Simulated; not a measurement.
# CH₄BNOSi: an energy map over angle H6–O1–B2 and dihedral H6–O1–B2–Si5

Aim: map the energy of CH₄BNOSi, SMILES OB1C=N[SiH2]1 over two coordinates, and find its wells, ridges and stiffness.

Program: an electronic-structure code. Level of theory: RKS PBE0-D4/def2-TZVP. These are calculated values, not measurements.

## 1. The starting structure

SMILES `OB1C=N[SiH2]1`, 9 atoms, charge 0, spin multiplicity 1.

Atoms are counted from 1 here; the program's logs count them from 0.

Bond lengths: O1–B2 1.350 Å, O1–H6 0.976 Å, B2–C3 1.588 Å, B2–Si5 2.042 Å, C3–N4 1.311 Å, C3–H7 1.117 Å, N4–Si5 1.846 Å, Si5–H8 1.507 Å, Si5–H9 1.510 Å. Angles: B2–O1–H6 113.0°, O1–B2–C3 129.9°, O1–B2–Si5 147.7°, C3–B2–Si5 81.5°, B2–C3–N4 107.1°, B2–C3–H7 132.8°, N4–C3–H7 120.0°, C3–N4–Si5 97.2°, B2–Si5–N4 73.7°, B2–Si5–H8 121.1°, B2–Si5–H9 124.6°, N4–Si5–H8 110.9°, N4–Si5–H9 113.8°, H8–Si5–H9 107.3°.

Geometry (Å):

```xyz
9
CH4BNOSi
O    -0.3351    1.8126   -1.1197
B    -0.0006    0.6954   -0.4398
C     1.0393   -0.4470   -0.8068
N     0.7962   -1.4592   -0.0099
Si   -0.4615   -0.6214    1.0510
H    -1.0741    2.3016   -0.7112
H     1.8302   -0.5302   -1.5912
H     0.0605   -0.4254    2.4516
H    -1.7663   -1.3728    1.1589
```

This geometry comes from a loose relaxation at PBE in a small basis, which is not shown.

## 2. Geometry optimisation

input.yaml

```yaml
crystal:
  periodic: [false, false, false]
  atoms:
    - { symbol: O, position_ang: [-0.335083, 1.812577, -1.119733] }
    - { symbol: B, position_ang: [-0.000589, 0.695402, -0.439762] }
    - { symbol: C, position_ang: [1.03925, -0.446997, -0.806783] }
    - { symbol: "N", position_ang: [0.796198, -1.459174, -0.009874] }
    - { symbol: Si, position_ang: [-0.46147, -0.621433, 1.051043] }
    - { symbol: H, position_ang: [-1.074063, 2.301645, -0.711153] }
    - { symbol: H, position_ang: [1.830218, -0.530167, -1.59118] }
    - { symbol: H, position_ang: [0.060458, -0.425394, 2.451563] }
    - { symbol: H, position_ang: [-1.766318, -1.372759, 1.158879] }
basis:
  gaussian: { orbitals: def2-TZVP }
hamiltonian:
  xc: pbe0
  dispersion: d4
output:
  forces: true
relax:
  f_tol: 0.003
  max_steps: 120
```

Run with:

```sh
$ dft run input.yaml --threads 1 --pin off --max-ram 2560MiB --backend cpu --events-out ev --progress --plain --runs-dir out
```

Standard output (excerpt; [...] marks lines left out):

```text
Warning: RAYON_NUM_THREADS=1 ignored (pool sized by the plan → 1); use --threads N
[...]
Functional definition: PBE0
[...]
1099 factors; their error is unknown
[...]
mean field -13185.74894300 eV, -484.5673360337 hartree, gradient 4.3e-5 eV, S^2 0.000000; 0 other end points of the search recorded, 0 dependent functions left out
[...]
reference -13185.74897535 eV, -484.5673372224 hartree; 22, 22 occupied and 163, 163 virtual orbitals, 1099 factors
relax step   1: F+E_penalty+E_count = -13185.91017664 eV  Δ(F+E_penalty+E_count) = +0.000e0 eV  max|allowed force component| = 1.110e0 eV/Å  Δτ_max = 0.0000 Å  (29 SCF iters, accepted)
[...]
relax step   4: F+E_penalty+E_count = -13185.95605526 eV  Δ(F+E_penalty+E_count) = +1.370e-3 eV  max|allowed force component| = 1.984e-1 eV/Å  Δτ_max = 0.0346 Å  (33 SCF iters, rejected (line search))
[...]
relax step   7: F+E_penalty+E_count = -13185.94984295 eV  Δ(F+E_penalty+E_count) = +1.084e-2 eV  max|allowed force component| = 5.419e-1 eV/Å  Δτ_max = 0.0281 Å  (34 SCF iters, rejected (line search))
[...]
relax step  10: F+E_penalty+E_count = -13185.96080846 eV  Δ(F+E_penalty+E_count) = +4.976e-4 eV  max|allowed force component| = 8.930e-2 eV/Å  Δτ_max = 0.0110 Å  (34 SCF iters, rejected (line search))
[...]
relax step  12: F+E_penalty+E_count = -13185.96142033 eV  Δ(F+E_penalty+E_count) = -8.472e-6 eV  max|allowed force component| = 1.603e-2 eV/Å  Δτ_max = 0.0031 Å  (35 SCF iters, accepted)
[...]
relax step  13: F+E_penalty+E_count = -13185.96142585 eV  Δ(F+E_penalty+E_count) = -5.524e-6 eV  max|allowed force component| = 2.964e-3 eV/Å  Δτ_max = 0.0018 Å  (35 SCF iters, accepted)
1099 factors; their error is unknown
mean field -13185.79971702 eV, -484.5692019443 hartree, gradient 1.7e-5 eV, S^2 0.000000; 1 other end points of the search recorded, 0 dependent functions left out
[...]
reference -13185.79974934 eV, -484.5692031323 hartree; 22, 22 occupied and 163, 163 virtual orbitals, 1099 factors
Total energy: -13185.96145818 eV, -484.5751458223 hartree
Atom 0 at    -0.310711     1.821893    -1.087660 Å, force    -0.000757    -0.000285     0.001378 eV/Å
Atom 1 at    -0.050939     0.664097    -0.467581 Å, force    -0.001385     0.000388     0.000711 eV/Å
Atom 2 at     0.994788    -0.468720    -0.823243 Å, force     0.001070    -0.002964    -0.000243 eV/Å
Atom 3 at     0.873487    -1.396040     0.070606 Å, force    -0.000592     0.002790    -0.001640 eV/Å
Atom 4 at    -0.439208    -0.627119     1.045268 Å, force     0.000337     0.000909     0.000173 eV/Å
Atom 5 at    -1.001517     2.344663    -0.671355 Å, force     0.001097    -0.000192    -0.001129 eV/Å
Atom 6 at     1.731405    -0.576561    -1.630329 Å, force    -0.000297     0.000038     0.001088 eV/Å
Atom 7 at    -0.029297    -0.356629     2.452244 Å, force    -0.000319    -0.000680    -0.000347 eV/Å
Atom 8 at    -1.679407    -1.451886     1.095050 Å, force     0.000847    -0.000005     0.000010 eV/Å
Dipole moment:    -0.342361     0.523738    -0.006683 e Å
```

Run time: 1.7 min. Hardware: 1 thread of Arm Neoverse V2, shared host; peak memory 0.4 GiB.

Energy and force along the way: (the energy doesn't fall at every step)

```tsv
step	energy from step 1 (eV)	largest force component (eV/Å)
1	0.0000	1.1103
2	-0.0400	0.3985
3	-0.0472	0.0930
4	-0.0459	0.1984
5	-0.0482	0.0810
6	-0.0505	0.0435
7	-0.0397	0.5419
8	-0.0509	0.0123
9	-0.0511	0.0395
10	-0.0506	0.0893
11	-0.0512	0.0118
12	-0.0512	0.0160
13	-0.0512	0.0030
```

Bonds that changed most:

```tsv
bond	before (Å)	after (Å)	change (Å)
N4–Si5	1.846	1.807	-0.040
Si5–H9	1.510	1.490	-0.019
C3–H7	1.117	1.098	-0.019
C3–N4	1.311	1.294	-0.017
Si5–H8	1.507	1.490	-0.017
B2–Si5	2.042	2.027	-0.015
O1–H6	0.976	0.961	-0.015
O1–B2	1.350	1.339	-0.011
```

## 3. Setting up the map

The axes are (1) angle H6–O1–B2: 7 values from 89.2 to 139.2 °; (2) dihedral H6–O1–B2–Si5: 8 values from −180 to 135 °, periodic.

Nothing else is relaxed (all other coordinates rigid). Energies count from the relaxed molecule at the same level. Points are written as (first, second).

Below, 3 of the grid's runs; all are launched alike.

## 4. Grid point (139.2°, −45°)

input.yaml

```yaml
crystal:
  periodic: [false, false, false]
  atoms:
    - { symbol: O, position_ang: [-0.310711, 1.821893, -1.08766] }
    - { symbol: B, position_ang: [-0.050939, 0.664097, -0.467581] }
    - { symbol: C, position_ang: [0.156703, -0.786202, -1.064935] }
    - { symbol: "N", position_ang: [0.382063, -1.581484, -0.069777] }
    - { symbol: Si, position_ang: [0.276731, -0.355251, 1.252961] }
    - { symbol: H, position_ang: [-0.891936, 2.581892, -0.996067] }
    - { symbol: H, position_ang: [0.139858, -1.179758, -2.089851] }
    - { symbol: H, position_ang: [1.544492, -0.231572, 2.026433] }
    - { symbol: H, position_ang: [-0.811029, -0.650327, 2.227907] }
basis:
  gaussian: { orbitals: def2-TZVP }
hamiltonian:
  xc: pbe0
  dispersion: d4
output:
  forces: true
```

Run with:

```sh
$ dft run input.yaml --threads 1 --pin off --max-ram 2560MiB --backend cpu --events-out ev --progress --plain --runs-dir out
```

Standard output (excerpt; [...] marks lines left out):

```text
Warning: RAYON_NUM_THREADS=1 ignored (pool sized by the plan → 1); use --threads N
[...]
[... 1 set-up line as earlier in the session ...]
[...]
1099 factors; their error is unknown
[...]
mean field -13185.40798322 eV, -484.5548059929 hartree, gradient 2.8e-5 eV, S^2 0.000000; 0 other end points of the search recorded, 0 dependent functions left out
[...]
reference -13185.40801586 eV, -484.5548071924 hartree; 22, 22 occupied and 163, 163 virtual orbitals, 1099 factors
Total energy: -13185.56881578 eV, -484.5607164803 hartree
Atom 0 at    -0.310711     1.821893    -1.087660 Å, force    -0.213142    -0.260123    -0.972030 eV/Å
Atom 1 at    -0.050939     0.664097    -0.467581 Å, force    -0.457721     0.752043     0.230380 eV/Å
Atom 2 at     0.156703    -0.786202    -1.064935 Å, force     0.357372    -0.052076    -0.057848 eV/Å
Atom 3 at     0.382063    -1.581484    -0.069777 Å, force    -0.105468    -0.025160    -0.027945 eV/Å
Atom 4 at     0.276731    -0.355251     1.252961 Å, force    -0.036817     0.064305     0.075219 eV/Å
Atom 5 at    -0.891936     2.581892    -0.996067 Å, force     0.462983    -0.419733     0.743546 eV/Å
Atom 6 at     0.139858    -1.179758    -2.089851 Å, force    -0.016592    -0.002748    -0.017060 eV/Å
Atom 7 at     1.544492    -0.231572     2.026433 Å, force     0.005967    -0.018849     0.006289 eV/Å
Atom 8 at    -0.811029    -0.650327     2.227907 Å, force     0.003418    -0.037660     0.019448 eV/Å
Dipole moment:    -0.289979     0.657392    -0.110748 e Å
```

It took 6.8 s on 1 thread of Arm Neoverse V2, shared host; peak memory 0.38 GiB.

Energy on the map's scale: 0.39 eV.

## 5. Grid point (114.2°, 0°)

input.yaml

```yaml
crystal:
  periodic: [false, false, false]
  atoms:
    - { symbol: O, position_ang: [-0.310711, 1.821893, -1.08766] }
    - { symbol: B, position_ang: [-0.050939, 0.664097, -0.467581] }
    - { symbol: C, position_ang: [0.993973, -0.469262, -0.823913] }
    - { symbol: "N", position_ang: [0.873009, -1.396357, 0.070215] }
    - { symbol: Si, position_ang: [-0.438512, -0.626655, 1.045842] }
    - { symbol: H, position_ang: [-1.001433, 2.345196, -0.671887] }
    - { symbol: H, position_ang: [1.729857, -0.57759, -1.631602] }
    - { symbol: H, position_ang: [-0.027288, -0.356084, 2.452419] }
    - { symbol: H, position_ang: [-1.679042, -1.45085, 1.096831] }
basis:
  gaussian: { orbitals: def2-TZVP }
hamiltonian:
  xc: pbe0
  dispersion: d4
output:
  forces: true
```

Run with:

```sh
$ dft run input.yaml --threads 1 --pin off --max-ram 2560MiB --backend cpu --events-out ev --progress --plain --runs-dir out
```

Standard output (excerpt; [...] marks lines left out):

```text
Warning: RAYON_NUM_THREADS=1 ignored (pool sized by the plan → 1); use --threads N
[...]
[... 1 set-up line as earlier in the session ...]
[...]
1099 factors; their error is unknown
[...]
mean field -13185.79971883 eV, -484.5692020109 hartree, gradient 3.1e-5 eV, S^2 0.000000; 0 other end points of the search recorded, 0 dependent functions left out
[...]
reference -13185.79975111 eV, -484.5692031974 hartree; 22, 22 occupied and 163, 163 virtual orbitals, 1099 factors
Total energy: -13185.96145794 eV, -484.5751458138 hartree
Atom 0 at    -0.310711     1.821893    -1.087660 Å, force    -0.000220    -0.000517    -0.001489 eV/Å
Atom 1 at    -0.050939     0.664097    -0.467581 Å, force    -0.003382     0.002163     0.001538 eV/Å
Atom 2 at     0.993973    -0.469262    -0.823913 Å, force     0.001709    -0.002659     0.000122 eV/Å
Atom 3 at     0.873009    -1.396357     0.070215 Å, force    -0.000636     0.002771    -0.001845 eV/Å
Atom 4 at    -0.438512    -0.626655     1.045842 Å, force     0.000104     0.000932     0.000011 eV/Å
Atom 5 at    -1.001433     2.345196    -0.671887 Å, force     0.002205    -0.001968     0.000914 eV/Å
Atom 6 at     1.729857    -0.577590    -1.631602 Å, force    -0.000334     0.000037     0.001056 eV/Å
Atom 7 at    -0.027288    -0.356084     2.452419 Å, force    -0.000305    -0.000683    -0.000353 eV/Å
Atom 8 at    -1.679042    -1.450850     1.096831 Å, force     0.000860    -0.000076     0.000045 eV/Å
Dipole moment:    -0.342330     0.524000    -0.006798 e Å
```

It took 6.8 s on 1 thread of Arm Neoverse V2, shared host; peak memory 0.38 GiB.

Energy on the map's scale: 0.00 eV.

## 6. The run at (130.8°, −90°)

input.yaml

```yaml
crystal:
  periodic: [false, false, false]
  atoms:
    - { symbol: O, position_ang: [-0.310711, 1.821893, -1.08766] }
    - { symbol: B, position_ang: [-0.050939, 0.664097, -0.467581] }
    - { symbol: C, position_ang: [-0.686516, -0.769179, -0.679896] }
    - { symbol: "N", position_ang: [-0.11132, -1.570813, 0.156843] }
    - { symbol: Si, position_ang: [0.998019, -0.369163, 0.924814] }
    - { symbol: H, position_ang: [-0.942373, 2.516535, -0.882027] }
    - { symbol: H, position_ang: [-1.461865, -1.147709, -1.358993] }
    - { symbol: H, position_ang: [2.436197, -0.716725, 0.747002] }
    - { symbol: H, position_ang: [0.756562, -0.21336, 2.387085] }
basis:
  gaussian: { orbitals: def2-TZVP }
hamiltonian:
  xc: pbe0
  dispersion: d4
output:
  forces: true
```

Run with:

```sh
$ dft run input.yaml --threads 1 --pin off --max-ram 2560MiB --backend cpu --events-out ev --progress --plain --runs-dir out
```

Standard output (excerpt; [...] marks lines left out):

```text
Warning: RAYON_NUM_THREADS=1 ignored (pool sized by the plan → 1); use --threads N
[...]
[... 1 set-up line as earlier in the session ...]
[...]
1099 factors; their error is unknown
[...]
mean field -13185.23633233 eV, -484.5484979390 hartree, gradient 5.2e-5 eV, S^2 0.000000; 0 other end points of the search recorded, 0 dependent functions left out
[...]
reference -13185.23636479 eV, -484.5484991318 hartree; 22, 22 occupied and 163, 163 virtual orbitals, 1099 factors
Total energy: -13185.39747730 eV, -484.5544199073 hartree
Atom 0 at    -0.310711     1.821893    -1.087660 Å, force    -0.120165     0.513557    -0.034473 eV/Å
Atom 1 at    -0.050939     0.664097    -0.467581 Å, force    -0.410179     0.125370    -0.014239 eV/Å
Atom 2 at    -0.686516    -0.769179    -0.679896 Å, force     0.138399    -0.199557    -0.068311 eV/Å
Atom 3 at    -0.111320    -1.570813     0.156843 Å, force    -0.084617    -0.053752     0.099291 eV/Å
Atom 4 at     0.998019    -0.369163     0.924814 Å, force     0.192295     0.059775    -0.003080 eV/Å
Atom 5 at    -0.942373     2.516535    -0.882027 Å, force     0.321525    -0.364535    -0.000207 eV/Å
Atom 6 at    -1.461865    -1.147709    -1.358993 Å, force    -0.029371    -0.021592    -0.020140 eV/Å
Atom 7 at     2.436197    -0.716725     0.747002 Å, force    -0.002555    -0.033927     0.017660 eV/Å
Atom 8 at     0.756562    -0.213360     2.387085 Å, force    -0.005331    -0.025339     0.023499 eV/Å
Dipole moment:    -0.276509     0.608505    -0.077013 e Å
```

Wall time 6.8 s (1 thread of Arm Neoverse V2, shared host); peak memory 0.38 GiB.

On the map this point reads 0.56 eV.

## 7. The map

56 points were computed. Energies in eV, from the relaxed molecule at the same level:

| dihedral H6–O1–B2–Si5 (°) ↓, angle H6–O1–B2 (°) → | 89.2 | 97.5 | 105.8 | 114.2 | 122.5 | 130.8 | 139.2 |
| --- | --- | --- | --- | --- | --- | --- | --- |
| 135 | 0.67 | 0.48 | 0.37 | 0.32 | 0.33 | 0.37 | 0.44 |
| 90 | 0.95 | 0.78 | 0.66 | 0.59 | 0.56 | 0.56 | 0.59 |
| 45 | 0.61 | 0.43 | 0.31 | 0.26 | 0.27 | 0.32 | 0.39 |
| 0 | 0.34 | 0.15 | 0.04 | 0.00 | 0.03 | 0.11 | 0.23 |
| −45 | 0.62 | 0.43 | 0.31 | 0.27 | 0.27 | 0.32 | 0.39 |
| −90 | 0.95 | 0.78 | 0.66 | 0.59 | 0.56 | 0.56 | 0.59 |
| −135 | 0.67 | 0.48 | 0.36 | 0.32 | 0.32 | 0.37 | 0.44 |
| −180 | 0.42 | 0.22 | 0.10 | 0.07 | 0.10 | 0.18 | 0.30 |

The dipole moment (D) at each point:

```
dihedral H6–O1–B2–Si5 (°) ↓, angle H6–O1–B2 (°) →  89.2  97.5  105.8  114.2  122.5  130.8  139.2
                                              135  2.07  2.29   2.50   2.71   2.92   3.12   3.32
                                               90  2.05  2.30   2.55   2.79   3.02   3.23   3.43
                                               45  2.25  2.49   2.71   2.92   3.12   3.31   3.49
                                                0  2.40  2.62   2.82   3.01   3.18   3.35   3.52
                                              −45  2.25  2.48   2.70   2.92   3.12   3.31   3.49
                                              −90  2.05  2.30   2.54   2.79   3.02   3.23   3.43
                                             −135  2.06  2.29   2.50   2.71   2.92   3.12   3.32
                                             −180  2.02  2.24   2.44   2.64   2.83   3.04   3.24
```

Energy (eV) at eleven even steps along the easiest path on the interpolated surface, from its minimum near (114.2°, 0°): 0.00, 0.00, 0.02, 0.17, 0.37, 0.55, 0.51, 0.34, 0.13, 0.08, 0.07.

## 8. Summary of results

```
               quantity                                                                     value
           lowest point                                                     (114.2°, 0°), 0.00 eV
 highest computed point                                   (89.2°, −90°), 0.95 eV above the lowest
      dipole moment (D)  2.02 at (89.2°, −180°) to 3.52 at (139.2°, 0°); 3.01 at the lowest point
time for the whole task                                          8.6 min on 1 thread, shared host
```

The lowest computed point is at (114.2°, 0°), which is the relaxed molecule at the same level itself. A higher local minimum lies near (114.2°, −180°) (0.07 eV above the lowest at that grid point). The highest computed point, (89.2°, −90°), lies 0.95 eV above the lowest. On the interpolated surface the easiest way out of the lowest well to the well at (114.2°, −180°) passes a barrier of about 0.56 eV. Round the minimum the two coordinates are nearly uncoupled.
